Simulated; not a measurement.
# TiGe2Se3: one candidate of a structure search, part 4 of 4

Where does this trial cell of TiGe2Se3 go when cell and atoms are let free?

DFT PBE, scalar-relativistic, plane waves, PAW. Earlier steps stand in the parts before.

### 6 Variant: ecutrho_ratio 8

input.yaml

```yaml
crystal:
  lattice:
    - [5.0895833809, 0.0, 0.0]
    - [-2.5447916905, 4.4077085025, 0.0]
    - [0.0, 0.0, 5.3660938675]
  atoms:
    - { symbol: Ti, position: [0.0, 0.0, 0.0], spin: 0.71 }
    - { symbol: Ge, position: [0.3333333333, 0.6666666667, 0.5] }
    - { symbol: Ge, position: [0.6666666667, 0.3333333333, 0.5] }
    - { symbol: Se, position: [0.3333333333, 0.6666666667, 0.0] }
    - { symbol: Se, position: [0.6666666667, 0.3333333333, 0.0] }
    - { symbol: Se, position: [0.0, 0.0, 0.5] }
basis:
  ecutwfc: 420
  ecutrho_ratio: 8
kpoints:
  mp_grid: { grid: [12, 12, 8] }
hamiltonian:
  xc: pbe
scf:
  occupations: { method: gaussian, width: 0.1 }
output:
  forces: true
  eigenvalues: true
  stress: true
magnetization:
  spin_polarized: true
```

Started as:

```console
> dft run input.yaml --threads 1 --pin off --max-ram 2560MiB --backend cpu --events-out ev --progress --plain --runs-dir out
```

Output:

```text
Warning: RAYON_NUM_THREADS=1 ignored (pool sized by the plan → 1); use --threads N
Engine: dft, aarch64-unknown-linux-gnu
Pseudopotentials: kind: paw
Pseudopotential: Ti, paw, valence charge 12, recommended cutoff 420 eV (normal), Ti.paw
Pseudopotential: Ge, paw, valence charge 14, recommended cutoff 420 eV (normal), Ge.paw
Pseudopotential: Se, paw, valence charge 16, recommended cutoff 420 eV (normal), Se.paw
Functional definition: PBE
  parameter kappa = 0.804
  parameter beta = 0.06672455060314922
  exchange = pbe_x(kappa = kappa, mu = beta*pi^2/3)
  correlation = pbe_c(beta = beta)
Crystal: 6 atoms, lattice volume = 120.380 Å³
Basis set: ecut = 420 eV, 2375 PW (Γ), exchange–correlation on 100×100×108 points (8 copies of the dense FFT grid, shifted against one another)
Bands: 54, of which v1, the nominal top of the filled ones, is band 44 counted from 1 (43 counted from 0)
Symmetry: 24 space group operations
Space group: P6/mmm (ITA 191), of the structure as read, at distance tolerance 4.9e-5 Å
Magnetic group: BNS 191.233 (UNI 1463), of the structure as read, at distance tolerance 4.9e-5 Å
k-points: 95 of 1152
Non-local potential: Ti, projectors of the file, l = 0: 3, l = 1: 2, l = 2: 3, l = 3: 1
Non-local potential: Ge, projectors of the file, l = 0: 2, l = 1: 2, l = 2: 3, l = 3: 1
Non-local potential: Se, projectors of the file, l = 0: 2, l = 1: 2, l = 2: 3, l = 3: 1
PAW form: soft (Blöchl's): semilocal exchange-correlation on the pseudo side does not see the compensation charge
PAW one-centre angular grid: Ti, 590 points (default); XC on 64 Gauss nodes
PAW one-centre angular grid: Ge, 590 points (default); XC on 64 Gauss nodes
PAW one-centre angular grid: Se, 590 points (default); XC on 64 Gauss nodes
Initial density: superposition of atomic densities (chi_scale 0.1, normalization cell, long waves kept (reshape's long-wave potential 0.01 eV rms))
Starting moments: Σ|m| = 0.71 μB on 1 of 6 sites
Initial wavefunctions: pseudopotential atomic-orbital guess
Functional: x = pbe(κ = 0.804, μ = 0.2195149727645171), c = pbe(β = 0.06672455060314922)
SCF iter   1: F=—  HF=-27498.559605 eV  |F-HF|=—  |Δ(HF+E_count)|=         —  Δρ=4.27e-2 (↑4.27e-2 ↓1.49e-2)  dr2=7.18e0  dr2_m=4.64e-1  M=1.415 μB ∫|m|=1.715 μB  β_m=0.30  ethr=3.10e-3  ⟨swp⟩=5.3  Hψ=37294  notcnv=0  defer=26
Mixer restart at iter 1: flushing history
preconditioner: auto → Kerker (q_TF=auto, 2.589 Å⁻¹)  [metal: Δε(μ)=0.005 eV  Ē_g=15.110 eV  σ=0.100 eV  W_gap=0.03  n_scr=28 (ndim 8)  ℏωp=23.9 eV  f_vac=0.000  D(μ)=3.24/eV (n_scr^D=20)]
spin=Collinear: Kerker preconditioning applied to the charge; magnetization (m = ρ↑ − ρ↓) channel mixes plain (no charge-response kernel on spin).
SCF iter   2: F=—  HF=-27498.658345 eV  |F-HF|=—  |Δ(HF+E_count)|=   9.87e-2  Δρ=2.50e-2 (↑2.50e-2 ↓1.19e-2)  dr2=3.77e0  dr2_m=1.39e-1  M=1.310 μB ∫|m|=1.616 μB  β_m=0.54  ethr=3.10e-3  ⟨swp⟩=2.4  Hψ=13586  notcnv=0  defer=458
SCF iter   3: F=—  HF=-27498.111565 eV  |F-HF|=—  |Δ(HF+E_count)|=   5.47e-1  Δρ=7.39e-3 (↑7.39e-3 ↓5.70e-3)  dr2=3.93e-1  dr2_m=1.28e-2  M=1.059 μB ∫|m|=1.418 μB  β_m=0.75  ethr=3.10e-3  ⟨swp⟩=2.6  Hψ=13709  notcnv=0  defer=541
SCF iter   4: F=—  HF=-27498.109447 eV  |F-HF|=—  |Δ(HF+E_count)|=   2.12e-3  Δρ=7.89e-3 (↑7.89e-3 ↓1.78e-3)  dr2=9.79e-2  dr2_m=1.91e-2  M=0.839 μB ∫|m|=1.198 μB  β_m=0.82  ethr=4.47e-4  ⟨swp⟩=2.6  Hψ=18756  notcnv=0  defer=513
SCF iter   5: F=—  HF=-27498.123882 eV  |F-HF|=—  |Δ(HF+E_count)|=   1.44e-2  Δρ=1.05e-3 (↑1.05e-3 ↓9.59e-4)  dr2=5.03e-3  dr2_m=2.12e-4  M=0.852 μB ∫|m|=1.192 μB  β_m=0.80  ethr=1.11e-4  ⟨swp⟩=2.0  Hψ=19444  notcnv=0  defer=514
SCF iter   6: F=—  HF=-27498.121267 eV  |F-HF|=—  |Δ(HF+E_count)|=   2.61e-3  Δρ=1.90e-3 (↑1.90e-3 ↓4.91e-4)  dr2=8.80e-3  dr2_m=8.46e-4  M=0.861 μB ∫|m|=1.199 μB  β_m=0.80  ethr=5.71e-6  ⟨swp⟩=2.0  Hψ=19885  notcnv=0  defer=503
SCF iter   7: F=—  HF=-27498.123102 eV  |F-HF|=—  |Δ(HF+E_count)|=   1.84e-3  Δρ=1.95e-4 (↑1.95e-4 ↓1.46e-4)  dr2=1.70e-4  dr2_m=5.94e-6  M=0.853 μB ∫|m|=1.189 μB  β_m=0.90  ethr=5.71e-6  ⟨swp⟩=2.0  Hψ=19779  notcnv=0  defer=503
SCF iter   8: F=—  HF=-27498.123098 eV  |F-HF|=—  |Δ(HF+E_count)|=   4.16e-6  Δρ=5.87e-5 (↑5.87e-5 ↓4.74e-5)  dr2=1.32e-5  dr2_m=1.14e-6  M=0.850 μB ∫|m|=1.184 μB  β_m=0.82  ethr=1.93e-7  ⟨swp⟩=2.1  Hψ=18505  notcnv=0  defer=499
SCF iter   9: F=—  HF=-27498.123093 eV  |F-HF|=—  |Δ(HF+E_count)|=   5.55e-6  Δρ=1.87e-5 (↑1.87e-5 ↓1.65e-5)  dr2=2.10e-6  dr2_m=2.43e-8  M=0.850 μB ∫|m|=1.183 μB  β_m=0.82  ethr=1.50e-8  ⟨swp⟩=2.0  Hψ=18465  notcnv=0  defer=499
SCF iter  10: F=—  HF=-27498.123092 eV  |F-HF|=—  |Δ(HF+E_count)|=   4.54e-7  Δρ=7.21e-6 (↑7.21e-6 ↓6.14e-6)  dr2=2.14e-7  dr2_m=9.88e-9  M=0.850 μB ∫|m|=1.183 μB  β_m=0.91  ethr=2.38e-9  ⟨swp⟩=2.0  Hψ=18378  notcnv=0  defer=499
SCF iter  11: F=—  HF=-27498.123092 eV  |F-HF|=—  |Δ(HF+E_count)|=   3.77e-9  Δρ=3.87e-6 (↑3.87e-6 ↓1.63e-6)  dr2=4.71e-8  dr2_m=2.57e-9  M=0.850 μB ∫|m|=1.183 μB  β_m=0.95  ethr=1.14e-10  ⟨swp⟩=7.8  Hψ=43157  notcnv=0
SCF iter  12: F=—  HF=-27498.123092 eV  |F-HF|=—  |Δ(HF+E_count)|=  8.59e-10  Δρ=3.12e-6 (↑3.12e-6 ↓1.06e-6)  dr2=4.19e-8  dr2_m=1.51e-9  M=0.850 μB ∫|m|=1.183 μB  β_m=0.85  ethr=5.35e-11  ⟨swp⟩=3.0  Hψ=27798  notcnv=0
SCF iter  13: F=-27498.123092 eV  HF=-27498.123092 eV  |F-HF|=1.51e-9  |Δ(HF+E_count)|=   3.28e-9  Δρ=6.27e-7 (↑6.27e-7 ↓2.86e-7)  dr2=1.77e-9  dr2_m=5.54e-11  M=0.850 μB ∫|m|=1.183 μB  ethr=4.77e-11  ⟨swp⟩=3.0  Hψ=23452  notcnv=0
SCF 1 converged in 13 iterations: F = -27498.123092 eV  dr2 = 1.77e-9
SCF converged after 13 iterations
Magnetization: 0.8498 μB (44.4249 up, 43.5751 down)
Absolute magnetization: 1.1733 μB (∫|ρ↑−ρ↓|, with the PAW one-centre terms)
Spin contamination: 0.0659 ħ² per cell (⟨S²⟩ above its minimum at these occupations)
Per-site moments (μB) at R_I (Å): [(0.7691348316687998, 1.1067568601718751), (0.003491922116841183, 1.1067568601718751), (0.003491922116841124, 1.1067568601718751), (-0.04720905216965965, 1.1067568601718751), (-0.04720905216965983, 1.1067568601718751), (-0.03790488473479241, 1.1067568601718751)]
Free energy (F): -27498.123092 eV
Harris-Foulkes:  -27498.123092 eV  (|F-HF|=1.51e-9)
Internal energy: -27498.108339 eV  (E = F + TS)
E sigma→0 (E₀):  -27498.115716 eV
Entropy (-TS):   -0.014753 eV (-2.459 meV/atom)
Fermi energy:    11.292121 eV
--- Per-component energies (eV) ---
  E_band       = -1447.278092
  E_kinetic    = 845.357813
  E_local      = -11692.504485  (includes V_loc(G=0)·N_el)
  E_nonlocal   = -946.469450
  E_hartree    = 5508.734467
  E_xc         = -561.109006
  E_vxc        = -545.332112  (∫ρ·V_xc dr)
  E_paw        = -10813.698556  (= ΣΔE_a)
  E_vpaw       = -125.799418  (= ΣTr[D̂ρ^β])
  E_aug_tail   = 0.000011  (compensation charges beyond the density's cutoff)
  E_ewald      = -9838.419133
  E_smearing   = -0.014753  (= −TS)
  E_closure    = -0.000000  (closes the sum)
  Σ components = -27498.123092   (vs F -27498.123092, Δ=0.00e0)
--- Forces (eV/Å), atoms counted from 1 ---
  atom   1  Ti     0.00000000     0.00000000     0.00000000
  atom   2  Ge     0.00000000     0.00000000     0.00000000
  atom   3  Ge    -0.00000000    -0.00000000     0.00000000
  atom   4  Se    -0.00000000     0.00000000     0.00000000
  atom   5  Se     0.00000000    -0.00000000     0.00000000
  atom   6  Se     0.00000000     0.00000000     0.00000000
  max |Σ_I F_I| component: 9.25e-18 eV/Å
--- Stress (GPa, compression-positive) ---
        0.002700       0.000000       0.000000
        0.000000       0.002700       0.000000
        0.000000       0.000000       0.033150
  P = ⅓ Tr σ = 0.0128 GPa (0.128 kbar)
--- Band table (eV; the first three rows and the last of 190) ---
  k-point 0 ↑: bands = ["-46.7389", "-37.2078", "-37.2078", "-37.1385", "-37.1385", "-37.1217", "-36.7994", "-36.7930", "-36.7860", "-36.7860", "-36.7831", "-36.7831", "-36.7629", "-36.7629", "-36.7571", "-36.7571", "-23.1349", "-22.9161", "-22.9161", "-13.7141", "-13.6782", "-13.6782", "-13.6688", "-13.6561", "-13.6561", "-13.6545", "-13.6545", "-13.6261", "-13.6261", "-3.9133", "-2.2919", "-0.7119", "3.1200", "4.7496", "6.0353", "6.0353", "6.2932", "6.8645", "6.8645", "7.8829", "8.6961", "9.7943", "9.7943", "10.2914", "10.2914", "10.8183", "10.8183", "11.8772", "12.9094", "12.9094", "13.9909", "16.1112", "16.1112", "16.9633"]
  k-point 1 ↑: bands = ["-46.7388", "-37.2078", "-37.2078", "-37.1385", "-37.1385", "-37.1218", "-36.7994", "-36.7930", "-36.7860", "-36.7860", "-36.7831", "-36.7831", "-36.7629", "-36.7629", "-36.7571", "-36.7571", "-23.1349", "-22.9161", "-22.9161", "-13.7138", "-13.6782", "-13.6782", "-13.6687", "-13.6561", "-13.6561", "-13.6545", "-13.6545", "-13.6261", "-13.6261", "-3.8605", "-2.3471", "-0.6958", "2.8102", "5.2448", "5.8320", "6.0756", "6.0756", "6.8721", "6.8721", "8.4640", "8.5499", "9.6527", "9.6527", "10.1018", "10.1018", "11.0250", "11.0250", "12.1029", "12.8948", "12.8948", "14.2650", "16.0471", "16.4521", "16.4521"]
  k-point 2 ↑: bands = ["-46.7388", "-37.2078", "-37.2078", "-37.1385", "-37.1385", "-37.1219", "-36.7994", "-36.7930", "-36.7860", "-36.7860", "-36.7831", "-36.7831", "-36.7629", "-36.7629", "-36.7571", "-36.7571", "-23.1350", "-22.9160", "-22.9160", "-13.7133", "-13.6783", "-13.6783", "-13.6683", "-13.6561", "-13.6561", "-13.6546", "-13.6546", "-13.6261", "-13.6261", "-3.7096", "-2.5081", "-0.6556", "2.3767", "5.1881", "6.0855", "6.1817", "6.1817", "6.8907", "6.8907", "8.2024", "9.3249", "9.3249", "9.8073", "9.8340", "9.8340", "11.3319", "11.3319", "12.4140", "12.8700", "12.8700", "14.2895", "15.1695", "17.0358", "17.3707"]
  k-point 94 ↓: bands = ["-45.9607", "-37.2162", "-37.2162", "-37.1449", "-37.1449", "-37.1295", "-36.8034", "-36.8034", "-36.7938", "-36.7921", "-36.7921", "-36.7904", "-36.7762", "-36.7697", "-36.7697", "-36.7639", "-22.2346", "-22.2346", "-22.1648", "-13.6988", "-13.6988", "-13.6845", "-13.6820", "-13.6671", "-13.6671", "-13.6522", "-13.6315", "-13.6315", "-13.5962", "-2.4048", "-2.2126", "-2.2126", "1.6776", "1.6776", "5.0206", "7.3233", "8.1525", "8.1525", "8.5641", "8.5641", "9.3226", "10.4509", "10.4509", "12.0800", "12.0800", "12.3276", "12.4060", "12.4060", "13.1732", "13.1732", "13.3673", "14.5427", "14.5427", "16.4734"]
```

Wall time 1.8 min (1 thread of Arm Neoverse V2, shared host); peak memory 1.1 GiB.

```csv
run,ending,energy change,pressure (GPa),gap (eV),abs. moment (μB),force (eV/Å),cycles,time
step 5,converged,0,0.0,0.00,1.17,0.00,-,5.8 min
variant,converged,0.0 meV/atom,0.0,0.00,1.17,0.00,13,1.8 min
```

Changing the numerical grids hardly moves the energy: 0.0 meV/atom.

### 7 Results

This closing draws on all 4 parts. Changes of volume or cell count from the first structure of part 1.

| quantity | value |
| --- | --- |
| symmetry at the end (tolerance 0.05 Å) | space group P6/mmm (No. 191) |
| conventional cell | a = 5.090 Å, b = 5.090 Å, c = 5.366 Å, α = 90.00°, β = 90.00°, γ = 120.00° |
| volume | 20.06 Å³/atom |
| energy over the elements | -0.21 eV/atom |
| gap on the mesh | none (metal) |
| total moment | 0.85 μB/cell |

**Reading.** The space group P6/mmm (No. 191) is kept, and the volume per atom shrinks by 18.9 % from the first guess. A negative formation energy is needed for stability but isn't enough; other structures and compounds were not set against it here. No finished test with a distortion of lower symmetry is shown, so the end may be a saddle point. Other magnetic orders were not searched.
